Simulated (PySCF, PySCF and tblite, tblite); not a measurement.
# C9H14Al−: conformers and averaged spectra, part 4 of 4

PySCF and tblite. Atoms count from 0. Earlier steps stand in the parts before.

## 12. Shieldings, conformer 5: PBE0/pcSseg-1

What the job is given:

```
{"job": {"xc": "PBE0", "basis": "pcSseg-1", "kind": "nmr", "pop": false}, "charge": -1, "multiplicity": 1}
C     -1.941243     1.997539    -0.199465
C     -1.463812     0.974732    -0.617876
C     -0.946982    -0.236438    -1.168473
Al    -1.887634    -1.876123    -0.193886
C      0.510953    -0.431465    -1.117383
C      1.185279    -0.965162    -2.141702
C      1.258593    -0.078170     0.136419
C      0.536425    -0.255210     1.483752
C      0.852876     1.200174     1.852704
C      1.429090     1.427681     0.449138
H     -2.371596     2.855728     0.227214
H     -1.289621    -0.318956    -2.213122
H     -2.711600    -1.323824     1.073276
H     -2.856114    -2.521325    -1.295983
H     -0.750239    -2.911051     0.267425
H      2.237561    -1.201287    -2.077089
H      0.698882    -1.228144    -3.067814
H      2.226380    -0.589873     0.122486
H      0.967223    -1.010882     2.138862
H     -0.527724    -0.458691     1.366834
H      1.589047     1.303848     2.651819
H     -0.016155     1.810592     2.090398
H      0.802331     2.061038    -0.174080
H      2.456345     1.795033     0.414102
```

The log of the run:

```text
coarse grid: 20080 points
cycle   1  E = -592.9675695441  dE =  1.134e+00  |g| = 5.537e-01  |ddm| = 4.623e+00
cycle   2  E = -592.9712951069  dE = -3.726e-03  |g| = 5.808e-01  |ddm| = 1.578e+00
cycle   3  E = -593.0578073963  dE = -8.651e-02  |g| = 1.678e-01  |ddm| = 8.840e-01
cycle   4  E = -593.0635029238  dE = -5.696e-03  |g| = 6.771e-02  |ddm| = 2.034e-01
cycle   5  E = -593.0646061763  dE = -1.103e-03  |g| = 1.542e-02  |ddm| = 7.100e-02
cycle   6  E = -593.0646639304  dE = -5.775e-05  |g| = 4.799e-03  |ddm| = 2.134e-02
cycle   7  E = -593.0646694730  dE = -5.543e-06  |g| = 1.444e-03  |ddm| = 5.732e-03
final grid: 187976 points
cycle   8  E = -593.1297483740  dE = -8.247e-05  |g| = 8.818e-03  |ddm| = 7.999e-02
cycle   9  E = -593.1297389221  dE =  9.452e-06  |g| = 1.074e-02  |ddm| = 2.088e-02
cycle  10  E = -593.1297679620  dE = -2.904e-05  |g| = 2.306e-03  |ddm| = 1.235e-02
cycle  11  E = -593.1297691873  dE = -1.225e-06  |g| = 5.733e-04  |ddm| = 2.382e-03
cycle  12  E = -593.1297692652  dE = -7.796e-08  |g| = 1.409e-04  |ddm| = 6.512e-04
cycle  13  E = -593.1297692703  dE = -5.040e-09  |g| = 4.052e-05  |ddm| = 2.309e-04
cycle  14  E = -593.1297692707  dE = -3.993e-10  |g| = 1.087e-05  |ddm| = 6.043e-05
converged SCF energy = -593.1297692707

GIAO shielding tensors (ppm)
atom      isotropic    diamagn.    paramagn.     s11        s22        s33       span
  0 C      118.261     261.101    -142.841     44.959     81.539    228.284    183.326
  1 C       85.616     261.776    -176.159    -25.768     -8.649    291.266    317.034
  2 C      159.715     244.288     -84.573    144.193    154.299    180.651     36.457
  3 Al     434.458     793.579    -359.121    397.751    434.767    470.856     73.104
  4 C       18.563     253.391    -234.827   -102.353     -0.974    159.017    261.370
  5 C       90.492     250.513    -160.021      3.993    130.367    137.115    133.122
  6 C      141.842     246.589    -104.746    128.493    140.397    156.636     28.143
  7 C      159.735     245.861     -86.126    149.314    155.448    174.444     25.129
  8 C      167.872     251.101     -83.229    160.008    163.017    180.590     20.582
  9 C      158.828     250.425     -91.598    144.808    152.082    179.593     34.785
 10 H       30.231      35.765      -5.534     25.258     26.090     39.344     14.086
 11 H       28.743      30.835      -2.092     24.511     28.916     32.802      8.291
 12 H       27.453      28.506      -1.053     24.736     26.639     30.983      6.248
 13 H       27.574      29.241      -1.666     24.345     25.970     32.407      8.062
 14 H       28.016      29.115      -1.099     24.842     27.539     31.668      6.825
 15 H       27.953      31.969      -4.016     25.023     25.900     32.936      7.914
 16 H       27.764      31.473      -3.709     25.301     25.407     32.584      7.283
 17 H       28.733      33.944      -5.212     25.247     28.837     32.115      6.867
 18 H       29.644      31.165      -1.521     26.062     27.584     35.287      9.225
 19 H       27.962      29.508      -1.546     23.849     26.738     33.301      9.452
 20 H       30.102      30.516      -0.414     26.974     27.188     36.143      9.168
 21 H       29.605      31.307      -1.702     25.199     29.109     34.508      9.309
 22 H       28.630      31.478      -2.848     24.564     30.014     31.312      6.748
 23 H       29.948      31.460      -1.512     26.740     27.340     35.765      9.025
```

Wall time 99 s (1 thread of Arm Neoverse N1, shared host); peak memory 1.2 GiB.

In short: HOMO -2.01 eV, LUMO 4.09 eV.

## 13. Shieldings, conformer 6: PBE0/pcSseg-1

What the job is given:

```
{"job": {"xc": "PBE0", "basis": "pcSseg-1", "kind": "nmr", "pop": false}, "charge": -1, "multiplicity": 1}
C      3.568975     1.399226     0.764642
C      2.493380     0.862544     0.706655
C      1.203582     0.246093     0.669034
Al     1.809116    -1.763907     0.382491
C      0.353376     0.688272    -0.448121
C      0.830189     1.029305    -1.647702
C     -1.127232     0.734920    -0.179512
C     -1.729399    -0.340257     0.744758
C     -2.883211    -0.527516    -0.248268
C     -2.084192     0.260286    -1.292815
H      4.530833     1.820052     0.796880
H      0.702183     0.403745     1.634053
H      2.613708    -2.149253     1.716058
H      0.508595    -2.695876     0.193058
H      2.728601    -1.808260    -0.921894
H      0.183745     1.317921    -2.462871
H      1.887670     1.007647    -1.847507
H     -1.394669     1.743439     0.163381
H     -2.004519    -0.026516     1.752185
H     -1.081584    -1.214359     0.798418
H     -3.795293    -0.012982     0.060206
H     -3.130733    -1.556083    -0.508245
H     -1.573001    -0.392460    -1.996915
H     -2.626001     1.032099    -1.841373
```

The log of the run:

```text
coarse grid: 20080 points
cycle   1  E = -592.9676508169  dE =  1.127e+00  |g| = 5.612e-01  |ddm| = 4.604e+00
cycle   2  E = -592.9740497959  dE = -6.399e-03  |g| = 5.808e-01  |ddm| = 1.620e+00
cycle   3  E = -593.0626039947  dE = -8.855e-02  |g| = 1.381e-01  |ddm| = 8.114e-01
cycle   4  E = -593.0660924464  dE = -3.488e-03  |g| = 7.070e-02  |ddm| = 1.545e-01
cycle   5  E = -593.0673008177  dE = -1.208e-03  |g| = 1.499e-02  |ddm| = 7.001e-02
cycle   6  E = -593.0673552715  dE = -5.445e-05  |g| = 5.223e-03  |ddm| = 2.254e-02
cycle   7  E = -593.0673619690  dE = -6.697e-06  |g| = 1.573e-03  |ddm| = 6.711e-03
final grid: 187976 points
cycle   8  E = -593.1310940588  dE = -6.406e-05  |g| = 1.006e-02  |ddm| = 7.406e-02
cycle   9  E = -593.1310749057  dE =  1.915e-05  |g| = 1.321e-02  |ddm| = 2.536e-02
cycle  10  E = -593.1311195860  dE = -4.468e-05  |g| = 2.618e-03  |ddm| = 1.566e-02
cycle  11  E = -593.1311212621  dE = -1.676e-06  |g| = 5.462e-04  |ddm| = 2.712e-03
cycle  12  E = -593.1311213219  dE = -5.980e-08  |g| = 2.471e-04  |ddm| = 7.655e-04
cycle  13  E = -593.1311213363  dE = -1.436e-08  |g| = 6.899e-05  |ddm| = 2.683e-04
cycle  14  E = -593.1311213374  dE = -1.110e-09  |g| = 1.795e-05  |ddm| = 8.250e-05
cycle  15  E = -593.1311213375  dE = -8.731e-11  |g| = 2.414e-06  |ddm| = 2.470e-05
converged SCF energy = -593.1311213375

GIAO shielding tensors (ppm)
atom      isotropic    diamagn.    paramagn.     s11        s22        s33       span
  0 C      118.482     260.051    -141.569     48.142     78.359    228.947    180.805
  1 C       84.508     256.703    -172.196    -26.688    -14.542    294.753    321.441
  2 C      160.886     243.528     -82.642    145.627    156.911    180.120     34.493
  3 Al     439.184     793.380    -354.196    401.322    440.610    475.619     74.297
  4 C       15.712     255.901    -240.189   -105.027      1.887    150.277    255.304
  5 C       87.787     251.812    -164.025    -13.881    109.565    167.676    181.556
  6 C      144.526     246.393    -101.867    126.389    147.960    159.229     32.840
  7 C      160.471     247.151     -86.680    145.288    157.075    179.050     33.762
  8 C      169.185     253.522     -84.337    158.697    168.631    180.227     21.529
  9 C      155.381     250.396     -95.014    139.341    148.663    178.140     38.799
 10 H       30.202      35.438      -5.236     25.357     25.747     39.501     14.143
 11 H       29.937      30.702      -0.765     23.566     32.381     33.863     10.298
 12 H       27.546      28.714      -1.168     24.730     25.765     32.143      7.413
 13 H       27.473      29.060      -1.587     23.780     27.924     30.715      6.934
 14 H       27.929      29.447      -1.518     25.271     27.244     31.271      6.000
 15 H       27.424      32.587      -5.163     24.354     26.032     31.886      7.532
 16 H       26.645      31.871      -5.226     24.086     25.226     30.624      6.539
 17 H       28.574      31.991      -3.417     25.333     28.629     31.760      6.427
 18 H       30.066      31.442      -1.376     25.809     28.892     35.496      9.687
 19 H       27.875      30.505      -2.630     23.263     27.321     33.040      9.778
 20 H       30.179      30.513      -0.334     27.129     27.715     35.694      8.566
 21 H       30.101      29.898       0.202     26.288     27.299     36.714     10.426
 22 H       29.470      31.975      -2.505     26.746     29.254     32.411      5.665
 23 H       29.607      31.237      -1.630     25.679     27.813     35.330      9.651
```

Run time: 99 s. Hardware: 1 thread of Arm Neoverse N1, shared host; peak memory 1.2 GiB.

This run: HOMO -1.88 eV, LUMO 3.93 eV.

## 14. Averages: properties at PBE0/pcSseg-1

What the job is given:

```
{"job": {"study": "conf", "smiles": "C#C[C@H]([AlH3-])C(=C)C1CCC1", "search": {"seed": 2346, "n_embed": 90, "ff_keep": 18, "window": 3.0, "nmax": 7, "temps": [150, 200, 250, 298.15, 400], "t_ref": 298.15, "order": 0.002}, "level": {"nmr": {"xc": "PBE0", "basis": "pcSseg-1"}}, "kind": "conf"}, "charge": -1, "multiplicity": 1}
C      3.048774    -0.750952    -2.613515
C      2.264467    -0.277064    -1.834217
C      1.316187     0.302110    -0.939135
Al     2.109166     1.370303     0.709443
C      0.370889    -0.644563    -0.315805
C      0.555178    -1.964102    -0.249294
C     -0.774602     0.052449     0.350962
C     -1.989945    -0.732402     0.878195
C     -2.911293     0.345366     0.293468
C     -1.734610     0.874788    -0.536081
H      3.789498    -1.150291    -3.242388
H      0.763827     1.093482    -1.472957
H      1.117942     2.645233     0.843112
H      2.008553     0.445816     2.020059
H      3.604896     1.822127     0.399419
H     -0.101808    -2.617630     0.303058
H      1.409438    -2.428387    -0.713889
H     -0.340704     0.694823     1.128296
H     -2.041119    -0.889862     1.954573
H     -2.111535    -1.688459     0.371429
H     -3.244302     1.061129     1.044438
H     -3.780216    -0.008477    -0.264394
H     -1.754968     0.511312    -1.563889
H     -1.585450     1.953013    -0.539228
```

The log of the run:

```text
conformer  sym    E(xTB)   E(DFT)   G(298.15 K)  weight  dipole/D
    1     C1      0.000    1.942    2.057   0.0203    7.760
    2     C1      1.362    1.251    0.512   0.2750    8.542
    3     C1      0.482    2.964    3.152   0.0032    8.031
    4     C1      0.793    0.000    0.000   0.6524    8.192
    5     C1      0.481    2.139    2.490   0.0098    7.922
    6     C1      1.556    2.265    1.663   0.0394    8.481

mean shielding (ppm) by class
class atoms           150 K      200 K      250 K   298.15 K      400 K
  0 C  0            119.072    119.236    119.379    119.477    119.579
  1 C  1              85.81     85.754      85.69     85.631     85.526
  2 C  2            161.944    161.021    160.187    159.594    158.906
  3 Al 3            437.125    437.255    437.377    437.465    437.571
  4 C  4             16.673     15.987     15.369     14.931     14.427
  5 C  5             94.592     94.412     94.188     93.966     93.543
  6 C  6            145.421    145.742    146.005    146.163     146.27
  7 C  7             160.94    160.193    159.514    159.025    158.443
  8 C  8             169.44    169.462    169.473    169.472    169.448
  9 C  9            156.699    156.471    156.269    156.132    155.994
 10 H  10            30.353     30.359     30.364     30.367     30.368
 11 H  11            29.457     29.426     29.399      29.38     29.357
 12 H  12,13,14      27.783     27.792     27.798       27.8     27.797
 13 H  15            27.618     27.601     27.586     27.576     27.566
 14 H  16            26.983     27.015     27.045     27.066     27.092
 15 H  17            27.609     27.636     27.673     27.711     27.787
 16 H  18            29.844     29.813     29.787      29.77     29.752
 17 H  19              29.6     29.607     29.597     29.574     29.508
 18 H  20            30.017     30.018     30.021     30.025     30.034
 19 H  21            30.324     30.306     30.287     30.269     30.237
 20 H  22            30.158     30.099      30.03     29.965     29.845
 21 H  23            29.407     29.399     29.394     29.393       29.4
```

Wall time 11 min (1 thread of Arm Neoverse N1, shared host). This counts the runs that the step sums up.

The search (ETKDG, UFF, GFN2-xTB) embedded 90 structures, kept 7 distinct ones after the force field and 6 after xTB; 6 were carried on (window 3.0 kcal/mol at the search's own energies). Energies: PBE0/pcSseg-1 with D3(BJ).

Conformer by conformer (298 K):

```csv
no.,group,mirror pair,ΔE xTB,ΔE DFT,ΔG,weight (%),Al3–C2–C4–C6 (°),C2–C4–C6–C7 (°),"A, B, C (GHz)"
1,C1,no,0.00,1.94,2.06,2.0,-88,143,"1.34, 0.88, 0.82"
2,C1,no,1.36,1.25,0.51,27.5,-73,-127,"1.52, 0.79, 0.69"
3,C1,no,0.48,2.96,3.15,0.3,84,62,"1.53, 0.83, 0.69"
4,C1,no,0.79,0.00,0.00,65.2,65,171,"1.71, 0.72, 0.62"
5,C1,no,0.48,2.14,2.49,1.0,-80,32,"1.35, 0.98, 0.85"
6,C1,no,1.56,2.27,1.66,3.9,102,-35,"1.87, 0.72, 0.62"
```

Energies in kcal/mol. ΔG holds xTB vibrations and rotation, symmetry numbers and mirror pairs.

Weights (%) by temperature:

```csv
no.,150 K,200 K,250 K,298 K,400 K
4,92.8,83.0,73.2,65.2,53.2
2,6.9,15.3,22.6,27.5,32.5
6,0.2,0.9,2.3,3.9,7.5
1,0.1,0.5,1.2,2.0,3.8
5,0.0,0.2,0.5,1.0,2.0
3,0.0,0.0,0.1,0.3,0.9
```

Other ways of weighting, at the same temperature:

| scheme | 4 | 2 | 6 | 1 | 5 | 3 |
| --- | --- | --- | --- | --- | --- | --- |
| DFT free energy | 65 | 28 | 4 | 2 | 1 | 0 |
| DFT energy, symmetry counted | 82 | 10 | 2 | 3 | 2 | 1 |
| DFT energy alone | 82 | 10 | 2 | 3 | 2 | 1 |
| xTB energy, symmetry counted | 11 | 4 | 3 | 43 | 19 | 19 |
| xTB free energy | 12 | 16 | 9 | 37 | 11 | 15 |
| lowest conformer only | 100 | 0 | 0 | 0 | 0 | 0 |
| equal weights | 17 | 17 | 17 | 17 | 17 | 17 |
| conformers found from three starts alone | 70 | 30 | 0 | 0 | 0 | 0 |

Shifts against references run at the same level (¹H TMS 31.72, ¹³C TMS 186.9, ²⁷Al AlH4- 490.0 ppm of shielding), by class of atoms, at 298 K:

```csv
atoms,environment,no. 4,no. 2,no. 6,average
C4,fully substituted alkene carbon,169.7,177.6,171.2,172.0
C1,alkyne carbon,101.1,101.6,102.4,101.3
C5,terminal =CH2 carbon,92.2,93.6,99.1,93.0
C0,terminal alkyne carbon,68.0,66.1,68.4,67.4
C6,allylic sp3 CH,41.8,37.8,42.4,40.8
C9,sp3 CH2 in a ring,30.0,32.7,31.5,30.8
C7,sp3 CH2 in a ring,25.4,33.9,26.5,27.9
C2,allylic sp3 CH bonded to Al,24.2,34.8,26.0,27.3
C8,sp3 CH2 in a ring,17.5,17.2,17.7,17.5
H16,hydrogen on a terminal =CH2 carbon,4.76,4.39,5.07,4.65
H15,hydrogen on a terminal =CH2 carbon,4.09,4.29,4.29,4.14
H17,hydrogen on an allylic sp3 CH,4.12,3.95,3.14,4.01
"H12, H13, H14",hydrogen on an aluminium bonded to C,3.94,3.81,4.07,3.92
H11,hydrogen on an allylic sp3 CH bonded to Al,2.23,2.60,1.78,2.34
H23,hydrogen on an sp3 CH2 in a ring,2.30,2.42,2.11,2.32
H19,hydrogen on an sp3 CH2 in a ring,2.13,1.86,3.84,2.14
H18,hydrogen on an sp3 CH2 in a ring,1.85,2.21,1.65,1.95
H22,hydrogen on an sp3 CH2 in a ring,1.52,2.01,2.25,1.75
H20,hydrogen on an sp3 CH2 in a ring,1.70,1.71,1.54,1.69
H21,hydrogen on an sp3 CH2 in a ring,1.38,1.54,1.62,1.45
H10,hydrogen on a terminal alkyne carbon,1.37,1.29,1.51,1.35
Al3,"aluminium bonded to C, 3 H",52.9,51.5,50.8,52.5
```

Effective distances for nuclear Overhauser effects, ⟨r⁻⁶⟩^(−1/6) over all pairs of two classes (Å): H18···H19 1.77; H20···H21 1.77; H22···H23 1.77; H15···H16 1.83; H15···H19 2.30; H17···H23 2.43; H19···H21 2.45; H17···H18 2.46.

## 15. What came out

What follows sums up all 4 parts.

```
                           quantity                                                                       value
                         conformers                         6; the first in weight is no. 4 (C1), 65 % at 298 K
averaged ¹³C shifts (PBE0/pcSseg-1)                  172.0, 101.3, 93.0, 67.4, 40.8, 30.8, 27.9, 27.3, 17.5 ppm
 averaged ¹H shifts (PBE0/pcSseg-1)  4.65, 4.14, 4.01, 3.92, 2.34, 2.32, 2.14, 1.95, 1.75, 1.69, 1.45, 1.35 ppm
```

In words: At 298 K conformer 4 holds 65 % of the ensemble (93 % at 150 K, 53 % at 400 K). xTB puts no. 1 lowest, DFT no. 4. Among conformers over 5 %, C2 differs by 10.5 ppm, while the average moves by 3.0 ppm from 150 to 400 K.
